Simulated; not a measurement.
# B: from a guess to a relaxed structure, part 3 of 4

The task: take a trial cell of B to zero force and stress.

DFT PBE, scalar-relativistic, plane waves, PAW.

**5. Final relaxation**

The end of the coarse run is made exact in the group found at a tolerance of 0.06 Å and reduced to its primitive cell.

File input.yaml:

```yaml
crystal:
  lattice:
    - [1.442290212, -4.0719171871, 0.0]
    - [1.442290212, 4.0719171871, 0.0]
    - [0.0, 0.0, 3.1772691847]
  atoms:
    - { symbol: B, position: [0.5, 0.5, 0.7472771715] }
    - { symbol: B, position: [0.5, 0.5, 0.2527228285] }
    - { symbol: B, position: [0.3070701633, 0.6929298367, 0.5] }
    - { symbol: B, position: [0.6929298367, 0.3070701633, 0.5] }
basis:
  ecutwfc: 420
kpoints:
  mp_grid: { grid: [16, 16, 14] }
hamiltonian:
  xc: pbe
scf:
  occupations: { method: gaussian, width: 0.1 }
output:
  forces: true
  stress: true
  eigenvalues: true
  write_density: true
  write_potential: true
  elf: true
  volumetric_format: npy
relax:
  adjacent_minimum: "off"
  f_tol: 0.01
  max_steps: 80
  cell: { stress_tol: 0.05 }
```

Run with:

```bash
$ dft run input.yaml --threads 1 --pin off --max-ram 2560MiB --backend cpu --events-out ev --progress --plain --runs-dir out
```

The log of the run:

```text
Warning: RAYON_NUM_THREADS=1 ignored (pool sized by the plan → 1); use --threads N
Engine: dft, x86_64-unknown-linux-gnu
Pseudopotentials: kind: paw
Pseudopotential: B, paw, valence charge 3, recommended cutoff 420 eV (normal), B.paw
Functional definition: PBE
  parameter kappa = 0.804
  parameter beta = 0.06672455060314922
  exchange = pbe_x(kappa = kappa, mu = beta*pi^2/3)
  correlation = pbe_c(beta = beta)
Crystal: 4 atoms, lattice volume = 37.319 Å³
Basis set: ecut = 420 eV, 723 PW (Γ), exchange–correlation on 60×60×48 points (8 copies of the dense FFT grid, shifted against one another)
Bands: 10, of which v1, the nominal top of the filled ones, is band 6 counted from 1 (5 counted from 0)
Symmetry: 8 space group operations
Space group: Cmmm (ITA 65), of the structure as read, at distance tolerance 3.3e-5 Å
k-points: 584 of 3584
Non-local potential: B, projectors of the file, l = 0: 2, l = 1: 2, l = 2: 1
PAW form: soft (Blöchl's): semilocal exchange-correlation on the pseudo side does not see the compensation charge
PAW one-centre angular grid: B, 110 points (default); XC on 64 Gauss nodes
Initial density: superposition of atomic densities (neutral atoms: chi_scale 0, normalization atom), corrected by the library's trained network
Initial wavefunctions: pseudopotential atomic-orbital guess
Functional: x = pbe(κ = 0.804, μ = 0.2195149727645171), c = pbe(β = 0.06672455060314922)
SCF iter   1: F=—  HF=-620.759795 eV  |F-HF|=—  |Δ(HF+E_count)|=         —  Δρ=6.01e-3  dr2=1.13e-2  ethr=1.77e-3  ⟨swp⟩=5.6  Hψ=36507  notcnv=0
preconditioner: auto → none  [metal: Δε(μ)=0.003 eV  Ē_g=10.013 eV  σ=0.100 eV  W_gap=0.02  n_scr=4 (ndim 8)  ℏωp=21.1 eV  f_vac=0.000  D(μ)=1.36/eV (n_scr^D=12)  sad-step TF]
SCF iter   2: F=—  HF=-620.758299 eV  |F-HF|=—  |Δ(HF+E_count)|=   1.50e-3  Δρ=3.41e-3  dr2=3.98e-3  ethr=9.46e-5  ⟨swp⟩=1.0  Hψ=10518  notcnv=0
SCF iter   3: F=—  HF=-620.757361 eV  |F-HF|=—  |Δ(HF+E_count)|=   9.38e-4  Δρ=2.67e-4  dr2=3.07e-5  ethr=3.31e-5  ⟨swp⟩=2.4  Hψ=9009  notcnv=0
SCF iter   4: F=—  HF=-620.757365 eV  |F-HF|=—  |Δ(HF+E_count)|=   3.88e-6  Δρ=7.09e-5  dr2=1.12e-6  ethr=2.56e-7  ⟨swp⟩=2.6  Hψ=8968  notcnv=0
iter 5 did not close the SCF: its close was put off for the readings that it lacked (scf_convergence_deferred on its scf_iter line)
SCF iter   5: F=-620.757366 eV  HF=-620.757366 eV  |F-HF|=4.09e-9  |Δ(HF+E_count)|=   7.41e-7  Δρ=9.59e-6  dr2=4.33e-8  ethr=9.32e-9  ⟨swp⟩=2.6  Hψ=9145  notcnv=0
SCF iter   6: F=-620.757366 eV  HF=-620.757366 eV  |F-HF|=3.00e-10  |Δ(HF+E_count)|=   8.74e-9  Δρ=1.28e-6  dr2=3.39e-10  ethr=3.61e-10  ⟨swp⟩=6.9  Hψ=39159  notcnv=0
the search or the solves at the SCF's close seem to have found levels that the self-consistency loop had missed (the run counts 1). By its estimate they hold under 1e-12 electrons; where the run keeps them, the occupations were computed again with them
SCF 1 converged in 6 iterations: F = -620.757366 eV  dr2 = 3.39e-10
relax step   1: F+E_penalty+E_count = -620.75736554 eV  Δ(F+E_penalty+E_count) = +0.000e0 eV  max|allowed force component| = 1.368e-1 eV/Å  Δτ_max = 0.0000 Å  P = -0.040 GPa  Ω = 37.319 Å³  (6 SCF iters, dr2 threshold 1.00e-7 eV, accepted)
Crystal: 4 atoms, lattice volume = 37.198 Å³
Initial density: handed on by an earlier stage of this run
Initial wavefunctions: those handed on with the density
iter 1 solved again at ethr=6.68e-6 eV; its pass at ethr=3.10e-3 eV (dr2=8.02e-4 eV) is discarded
SCF iter   1: F=—  HF=-620.760263 eV  |F-HF|=—  |Δ(HF+E_count)|=         —  Δρ=1.25e-3  dr2=7.41e-4  ethr=6.68e-6  ⟨swp⟩=2.5  Hψ=46296  notcnv=0
preconditioner: auto → none  [metal: Δε(μ)=0.006 eV  Ē_g=10.018 eV  σ=0.100 eV  W_gap=0.03  n_scr=4 (ndim 8)  ℏωp=21.1 eV  f_vac=0.000  D(μ)=1.46/eV (n_scr^D=12)]
SCF iter   2: F=—  HF=-620.760143 eV  |F-HF|=—  |Δ(HF+E_count)|=   1.20e-4  Δρ=4.90e-4  dr2=7.61e-5  ethr=6.18e-6  ⟨swp⟩=1.2  Hψ=6210  notcnv=0
SCF iter   3: F=—  HF=-620.760140 eV  |F-HF|=—  |Δ(HF+E_count)|=   3.44e-6  Δρ=9.23e-5  dr2=2.12e-6  ethr=6.34e-7  ⟨swp⟩=1.3  Hψ=6416  notcnv=0
iter 4 did not close the SCF: its close was put off for the readings that it lacked (scf_convergence_deferred on its scf_iter line)
SCF iter   4: F=-620.760140 eV  HF=-620.760140 eV  |F-HF|=3.67e-9  |Δ(HF+E_count)|=   2.08e-7  Δρ=9.28e-6  dr2=2.33e-8  ethr=1.77e-8  ⟨swp⟩=2.6  Hψ=9073  notcnv=0
iter 5 did not close the SCF: its close was put off for the readings that it lacked (scf_convergence_deferred on its scf_iter line)
SCF iter   5: F=-620.760140 eV  HF=-620.760140 eV  |F-HF|=4.47e-10  |Δ(HF+E_count)|=   1.12e-8  Δρ=1.62e-6  dr2=5.55e-10  ethr=1.94e-10  ⟨swp⟩=2.5  Hψ=9314  notcnv=0
SCF iter   6: F=-620.760140 eV  HF=-620.760140 eV  |F-HF|=2.13e-11  |Δ(HF+E_count)|=  5.89e-10  Δρ=3.03e-7  dr2=4.64e-11  ethr=4.62e-12  ⟨swp⟩=5.2  Hψ=33949  notcnv=0
SCF 2 converged in 6 iterations: F = -620.760140 eV  dr2 = 4.64e-11
relax step   2: F+E_penalty+E_count = -620.76013999 eV  Δ(F+E_penalty+E_count) = -2.774e-3 eV  max|allowed force component| = 1.049e-1 eV/Å  Δτ_max = 0.0037 Å  P = -0.031 GPa  Ω = 37.198 Å³  energy of the carried Pulay correction = +2.095e-4 eV  (6 SCF iters, dr2 threshold 4.00e-7 eV, accepted)
Crystal: 4 atoms, lattice volume = 37.063 Å³
iter 1 solved again at ethr=1.01e-5 eV; its pass at ethr=3.10e-3 eV (dr2=1.21e-3 eV) is discarded
SCF iter   1: F=—  HF=-620.764259 eV  |F-HF|=—  |Δ(HF+E_count)|=         —  Δρ=1.56e-3  dr2=1.11e-3  ethr=1.01e-5  ⟨swp⟩=2.7  Hψ=46701  notcnv=0
preconditioner: auto → none  [metal: Δε(μ)=0.003 eV  Ē_g=10.025 eV  σ=0.100 eV  W_gap=0.02  n_scr=4 (ndim 8)  ℏωp=21.1 eV  f_vac=0.000  D(μ)=1.45/eV (n_scr^D=12)]
SCF iter   2: F=—  HF=-620.764090 eV  |F-HF|=—  |Δ(HF+E_count)|=   1.70e-4  Δρ=6.15e-4  dr2=1.12e-4  ethr=9.22e-6  ⟨swp⟩=1.1  Hψ=6007  notcnv=0
SCF iter   3: F=—  HF=-620.764083 eV  |F-HF|=—  |Δ(HF+E_count)|=   7.36e-6  Δρ=1.13e-4  dr2=3.30e-6  ethr=9.30e-7  ⟨swp⟩=1.2  Hψ=6254  notcnv=0
iter 4 did not close the SCF: its close was put off for the readings that it lacked (scf_convergence_deferred on its scf_iter line)
SCF iter   4: F=-620.764083 eV  HF=-620.764083 eV  |F-HF|=3.81e-9  |Δ(HF+E_count)|=   2.00e-7  Δρ=1.08e-5  dr2=3.47e-8  ethr=2.75e-8  ⟨swp⟩=2.6  Hψ=8671  notcnv=0
iter 5 did not close the SCF: its close was put off for the readings that it lacked (scf_convergence_deferred on its scf_iter line)
SCF iter   5: F=-620.764083 eV  HF=-620.764083 eV  |F-HF|=5.86e-10  |Δ(HF+E_count)|=   1.77e-8  Δρ=1.61e-6  dr2=3.94e-10  ethr=2.89e-10  ⟨swp⟩=2.6  Hψ=9364  notcnv=0
SCF iter   6: F=-620.764083 eV  HF=-620.764083 eV  |F-HF|=1.46e-11  |Δ(HF+E_count)|=  6.66e-10  Δρ=2.12e-7  dr2=2.47e-11  ethr=3.28e-12  ⟨swp⟩=5.1  Hψ=34321  notcnv=0
the search or the solves at the SCF's close seem to have found levels that the self-consistency loop had missed (the run counts 1). By its estimate they hold under 1e-12 electrons; where the run keeps them, the occupations were computed again with them
SCF 3 converged in 6 iterations: F = -620.764083 eV  dr2 = 2.47e-11
relax step   3: F+E_penalty+E_count = -620.76408276 eV  Δ(F+E_penalty+E_count) = -3.943e-3 eV  max|allowed force component| = 9.987e-2 eV/Å  Δτ_max = 0.0048 Å  P = -0.076 GPa  Ω = 37.063 Å³  energy of the carried Pulay correction = +4.439e-4 eV  (6 SCF iters, dr2 threshold 4.00e-7 eV, accepted)
[... from here on, the SCF cycles and remarks between the steps are left out ...]
relax step   4: F+E_penalty+E_count = -620.79740205 eV  Δ(F+E_penalty+E_count) = -3.332e-2 eV  max|allowed force component| = 2.050e-1 eV/Å  Δτ_max = 0.0216 Å  P = -0.589 GPa  Ω = 36.478 Å³  energy of the carried Pulay correction = +1.467e-3 eV  (6 SCF iters, dr2 threshold 4.00e-7 eV, accepted)
relax step   5: F+E_penalty+E_count = -620.89152636 eV  Δ(F+E_penalty+E_count) = -9.412e-2 eV  max|allowed force component| = 2.544e-1 eV/Å  Δτ_max = 0.0350 Å  P = -1.716 GPa  Ω = 35.514 Å³  energy of the carried Pulay correction = +3.189e-3 eV  (6 SCF iters, dr2 threshold 4.00e-7 eV, accepted)
relax step   6: F+E_penalty+E_count = -620.97049344 eV  Δ(F+E_penalty+E_count) = -7.897e-2 eV  max|allowed force component| = 1.111e-1 eV/Å  Δτ_max = 0.0163 Å  P = -1.127 GPa  Ω = 34.548 Å³  energy of the carried Pulay correction = +4.962e-3 eV  (6 SCF iters, dr2 threshold 4.00e-7 eV, accepted)
relax step   7: F+E_penalty+E_count = -621.03100521 eV  Δ(F+E_penalty+E_count) = -6.051e-2 eV  max|allowed force component| = 2.347e-1 eV/Å  Δτ_max = 0.0289 Å  P = -0.333 GPa  Ω = 33.268 Å³  energy of the carried Pulay correction = +7.387e-3 eV  (6 SCF iters, dr2 threshold 4.00e-7 eV, accepted)
relax step   8: F+E_penalty+E_count = -621.00790624 eV  Δ(F+E_penalty+E_count) = +2.310e-2 eV  max|allowed force component| = 7.057e-1 eV/Å  Δτ_max = 0.0102 Å  P = +0.980 GPa  Ω = 32.926 Å³  energy of the carried Pulay correction = +8.048e-3 eV  (6 SCF iters, dr2 threshold 4.00e-7 eV, rejected (line search))
relax step   9: F+E_penalty+E_count = -621.03615952 eV  Δ(F+E_penalty+E_count) = -5.154e-3 eV  max|allowed force component| = 3.389e-2 eV/Å  Δτ_max = 0.0027 Å  P = -0.272 GPa  Ω = 33.098 Å³  energy of the carried Pulay correction = +7.714e-3 eV  (7 SCF iters, accepted)
relax step  10: F+E_penalty+E_count = -621.03628117 eV  Δ(F+E_penalty+E_count) = -1.217e-4 eV  max|allowed force component| = 9.102e-3 eV/Å  Δτ_max = 0.0014 Å  P = -0.171 GPa  Ω = 33.091 Å³  energy of the carried Pulay correction = +7.728e-3 eV  (6 SCF iters, dr2 threshold 4.00e-7 eV, accepted)
relax step  11: F+E_penalty+E_count = -621.03625816 eV  Δ(F+E_penalty+E_count) = +2.301e-5 eV  max|allowed force component| = 1.680e-2 eV/Å  Δτ_max = 0.0001 Å  P = +0.164 GPa  Ω = 33.074 Å³  energy of the carried Pulay correction = +7.760e-3 eV  (6 SCF iters, dr2 threshold 2.96e-7 eV, rejected (line search))
relax step  12: F+E_penalty+E_count = -621.03633225 eV  Δ(F+E_penalty+E_count) = -5.107e-5 eV  max|allowed force component| = 3.590e-3 eV/Å  Δτ_max = 0.0000 Å  P = -0.017 GPa  Ω = 33.076 Å³  energy of the carried Pulay correction = +7.757e-3 eV  (6 SCF iters, accepted)
relax step  13: F+E_penalty+E_count = -621.03866515 eV  Δ(F+E_penalty+E_count) = -2.333e-3 eV  max|allowed force component| = 5.921e-3 eV/Å  Δτ_max = 0.0000 Å  P = +0.065 GPa  Ω = 33.076 Å³  stress off target by 3.03e-1 GPa  SCF on the basis re-selected at this cell (its energy is not comparable with the rows above)  (6 SCF iters)
relax step  14: F+E_penalty+E_count = -621.03883670 eV  Δ(F+E_penalty+E_count) = -1.716e-4 eV  max|allowed force component| = 9.368e-3 eV/Å  Δτ_max = 0.0008 Å  P = -0.014 GPa  Ω = 33.042 Å³  energy of the carried Pulay correction = +6.301e-5 eV  (6 SCF iters, dr2 threshold 2.29e-7 eV, accepted)
relax step  15: F+E_penalty+E_count = -621.03885787 eV  Δ(F+E_penalty+E_count) = -2.117e-5 eV  max|allowed force component| = 6.867e-4 eV/Å  Δτ_max = 0.0003 Å  P = -0.002 GPa  Ω = 33.033 Å³  energy of the carried Pulay correction = +7.927e-5 eV  (6 SCF iters, accepted)
iter 1 solved again at ethr=3.99e-8 eV; its pass at ethr=3.10e-3 eV (dr2=4.79e-6 eV) is discarded
SCF iter   1: F=—  HF=-621.038777 eV  |F-HF|=—  |Δ(HF+E_count)|=         —  Δρ=9.98e-6  dr2=3.41e-9  ethr=3.99e-8  ⟨swp⟩=3.4  Hψ=53452  notcnv=0
preconditioner: auto → none  [metal: Δε(μ)=0.007 eV  Ē_g=10.586 eV  σ=0.100 eV  W_gap=0.04  n_scr=4 (ndim 8)  ℏωp=22.4 eV  f_vac=0.000  D(μ)=0.90/eV (n_scr^D=4)]
SCF iter   2: F=—  HF=-621.038780 eV  |F-HF|=—  |Δ(HF+E_count)|=   3.03e-6  Δρ=5.11e-6  dr2=9.04e-10  ethr=2.84e-11  ⟨swp⟩=2.2  Hψ=9585  notcnv=0
iter 3 did not close the SCF: its close was put off for the readings that it lacked (scf_convergence_deferred on its scf_iter line)
SCF iter   3: F=-621.038780 eV  HF=-621.038780 eV  |F-HF|=1.89e-11  |Δ(HF+E_count)|=   7.16e-9  Δρ=2.70e-7  dr2=3.38e-11  ethr=7.53e-12  ⟨swp⟩=2.0  Hψ=9341  notcnv=0
iter 4 did not close the SCF: its close was put off for the readings that it lacked (scf_convergence_deferred on its scf_iter line)
SCF iter   4: F=-621.038780 eV  HF=-621.038780 eV  |F-HF|=1.14e-13  |Δ(HF+E_count)|=  4.32e-12  Δρ=7.02e-8  dr2=6.69e-13  ethr=1.00e-12  ⟨swp⟩=1.0  Hψ=5847  notcnv=0
iter 5 did not close the SCF: its close was put off for the readings that it lacked (scf_convergence_deferred on its scf_iter line)
SCF iter   5: F=-621.038780 eV  HF=-621.038780 eV  |F-HF|=2.27e-13  |Δ(HF+E_count)|=  2.27e-13  Δρ=3.02e-8  dr2=1.75e-13  ethr=1.00e-12  ⟨swp⟩=1.0  Hψ=5840  notcnv=0
iter 6 did not close the SCF: its close was put off for the readings that it lacked (scf_convergence_deferred on its scf_iter line)
SCF iter   6: F=-621.038780 eV  HF=-621.038780 eV  |F-HF|=1.14e-13  |Δ(HF+E_count)|=  2.27e-13  Δρ=6.59e-9  dr2=3.66e-14  ethr=1.00e-12  ⟨swp⟩=1.0  Hψ=5840  notcnv=0
SCF iter   7: F=-621.038780 eV  HF=-621.038780 eV  |F-HF|=1.14e-13  |Δ(HF+E_count)|=  1.14e-13  Δρ=2.50e-9  dr2=4.55e-15  ethr=1.00e-12  ⟨swp⟩=3.0  Hψ=20857  notcnv=0
SCF 16 converged in 7 iterations: F = -621.038780 eV  dr2 = 4.55e-15
relax step  16: F+E_penalty+E_count = -621.03877954 eV  Δ(F+E_penalty+E_count) = +7.833e-5 eV  max|allowed force component| = 7.073e-4 eV/Å  Δτ_max = 0.0000 Å  P = -0.005 GPa  Ω = 33.033 Å³  stress off target by 1.11e-2 GPa  SCF on the basis re-selected at this cell (its energy is not comparable with the rows above)  (7 SCF iters)
basis re-selected at this cell: Δ(F+E_penalty+E_count) = +7.833e-5 eV, ΔP = -0.003 GPa vs the last step (what re-selecting the basis moved, of the pressure what is left beyond the Pulay correction that the steps carried, after the strain that the cell walked since its last selection, with what the two solves' SCF thresholds leave and, on support functions, any second-order correction that the steps lacked; it is no measure of the basis error at this ecutwfc). This SCF's stress stands 1.11e-2 GPa from its target on what of the cell is left free (relax.cell.stress_tol is 5.00e-2 GPa) and its largest allowed force component is 7.07e-4 eV/Å (relax.f_tol is 1.00e-2 eV/Å): within both
SCF converged after 7 iterations
Free energy (F): -621.038780 eV
Harris-Foulkes:  -621.038780 eV  (|F-HF|=1.14e-13)
Internal energy: -621.034260 eV  (E = F + TS)
E sigma→0 (E₀):  -621.036520 eV
Entropy (-TS):   -0.004519 eV (-1.130 meV/atom)
Fermi energy:    7.732531 eV
--- Per-component energies (eV) ---
  E_band       = 16.990652
  E_kinetic    = 190.309554
  E_local      = -125.366244  (includes V_loc(G=0)·N_el)
  E_nonlocal   = 48.397274
  E_hartree    = 32.119592
  E_xc         = -126.485805
  E_vxc        = -149.813449  (∫ρ·V_xc dr)
  E_paw        = -314.476362  (= ΣΔE_a)
  E_vpaw       = -10.775656  (= ΣTr[D̂ρ^β])
  E_aug_tail   = -0.000010  (compensation charges beyond the density's cutoff)
  E_ewald      = -325.532259
  E_smearing   = -0.004519  (= −TS)
  E_closure    = -0.000000  (closes the sum)
  Σ components = -621.038780   (vs F -621.038780, Δ=0.00e0)
--- Forces (eV/Å), atoms counted from 1 ---
  atom   1  B      0.00000000     0.00000000    -0.00070729
  atom   2  B      0.00000000     0.00000000     0.00070729
  atom   3  B      0.00000000    -0.00030066     0.00000000
  atom   4  B      0.00000000     0.00030066     0.00000000
  max |Σ_I F_I| component: 1.08e-19 eV/Å
--- Stress (GPa, compression-positive) ---
       -0.011143       0.000000       0.000000
        0.000000      -0.001369       0.000000
        0.000000       0.000000      -0.002303
  P = ⅓ Tr σ = -0.0049 GPa (-0.049 kbar)
--- Band table (eV; the first three rows and the last of 584) ---
  k-point 0: bands = ["-7.1357", "-0.9031", "-0.8595", "1.8384", "5.1105", "9.4304", "12.3557", "12.6874", "13.7652", "15.1100"]
  k-point 1: bands = ["-7.0913", "-0.8534", "-0.8351", "1.5029", "5.3680", "9.1056", "12.4145", "12.6963", "13.4615", "15.5854"]
  k-point 2: bands = ["-6.9606", "-0.7667", "-0.7074", "0.7531", "5.8474", "8.3180", "12.5896", "12.7216", "13.1714", "16.3827"]
  k-point 583: bands = ["-5.0881", "-3.2912", "-1.8878", "1.6071", "4.4896", "11.8275", "12.3691", "12.7338", "13.1228", "16.2097"]
--- Relaxed structure (14 steps of the walk, 12 accepted, 2 SCFs on fresh bases) ---
  F+E_penalty+E_count = -621.03877954 eV   max|allowed force component| = 7.073e-4 eV/Å   (the final SCF, on the basis selected at the relaxed cell)
  cell:  # Å, volume = 33.0332 Å³
    - [1.168593880722045, -4.30582807775552, 0.0]
    - [1.168593880722045, 4.30582807775552, 0.0]
    - [0.0, 0.0, 3.2824663696020564]
  atoms:
    - { symbol: B, position: [0.49999999999999994, 0.49999999999999994, 0.7511604137156355] }
    - { symbol: B, position: [0.49999999999999994, 0.49999999999999994, 0.24883958628436417] }
    - { symbol: B, position: [0.3205931854811404, 0.6794068145188594, 0.49999999999999994] }
    - { symbol: B, position: [0.6794068145188594, 0.3205931854811404, 0.49999999999999994] }
```

It took 3.7 min on 1 thread of Intel Xeon Platinum 8259CL at 2.50GHz (Skylake/Cascade Lake), shared host; peak memory 0.6 GiB.

The steps of the relaxation:

```csv
step,energy from step 1 (eV/cell),largest force component (eV/Å),pressure (GPa),volume (Å³)
1,0.0000,0.1368,-0.04,37.32
2,-0.0028,0.1049,-0.03,37.20
3,-0.0067,0.0999,-0.08,37.06
4,-0.0400,0.2050,-0.59,36.48
5,-0.1342,0.2544,-1.72,35.51
6,-0.2131,0.1111,-1.13,34.55
7,-0.2736,0.2347,-0.33,33.27
8,-0.2505,0.7057,0.98,32.93
9,-0.2788,0.0339,-0.27,33.10
10,-0.2789,0.0091,-0.17,33.09
11,-0.2789,0.0168,0.16,33.07
12,-0.2790,0.0036,-0.02,33.08
13,-0.2813,0.0059,0.07,33.08
14,-0.2815,0.0094,-0.01,33.04
15,-0.2815,0.0007,0.00,33.03
16,-0.2814,0.0007,0.00,33.03
```

Step 1 is the start. Steps 13, 16 each repeat the geometry before them on a plane-wave basis chosen anew, so the energy can jump there without any move. Steps 8, 11 were tried and not accepted.

Lengths and angles in the start's conventional setting:

|  | before | after | change |
| --- | --- | --- | --- |
| a (Å) | 2.885 | 2.337 | -19.0 % |
| b (Å) | 8.144 | 8.612 | +5.7 % |
| c (Å) | 3.177 | 3.282 | +3.3 % |
| volume (Å³/atom) | 9.33 | 8.26 | -11.5 % |
| shortest distance (Å) | 1.571 | 1.634 | +4.0 % |
| space group (0.01 Å) | Cmmm | Cmmm | same |

Forces and stress were held to the start's 8 operations: a distortion of lower symmetry was not tested.

The maps below are laid out on this run's own conventional cell (a, b, c = 2.337, 8.612, 3.282 Å).

Density in a lattice plane of the grid's cell (edges 8.61 and 3.28 Å, at 0.000 of the third edge), which holds B.

Ten even steps from '0' (0.04 e/Å³) to '9' (1.01 e/Å³):
```
210000001247874210000001
211011223466266432211011
111123565789898756532111
111135853888888835853111
111123565789898756532111
211011223466266432211011
210000001247874210000001
110000000137973100000001
```
Columns run along the first of these edges and rows up along the second, over one cell in 24 and 8 even steps from the bottom left corner. Atoms in the plane (fractional): B at (0.50, 0.75), B at (0.50, 0.25), B at (0.68, 0.50), B at (0.32, 0.50).

ELF in the same plane.

Values, 6 rows by 12 columns:
```
0.38 0.15 0.10 0.35 0.46 0.68 0.20 0.68 0.46 0.35 0.10 0.15
0.31 0.16 0.33 0.71 0.42 0.87 0.10 0.87 0.42 0.71 0.33 0.16
0.21 0.14 0.46 0.74 0.00 0.88 0.76 0.88 0.00 0.74 0.46 0.14
0.31 0.16 0.33 0.71 0.42 0.87 0.10 0.87 0.42 0.71 0.33 0.16
0.38 0.15 0.10 0.35 0.46 0.68 0.20 0.68 0.46 0.35 0.10 0.15
0.33 0.13 0.02 0.04 0.13 0.71 0.93 0.71 0.13 0.04 0.02 0.13
```
Columns run along the first of these edges and rows up along the second, over one cell in 12 and 6 even steps from the bottom left corner. Atoms in the plane (fractional): B at (0.50, 0.75), B at (0.50, 0.25), B at (0.68, 0.50), B at (0.32, 0.50).

Both are smooth fields of the valence electrons: close to the nuclei they are not physical.

The highest ELF values outside the cores: 0.93 on the B–B line, 0.8 Å from B.

(Part 3 of 4 ends here.)
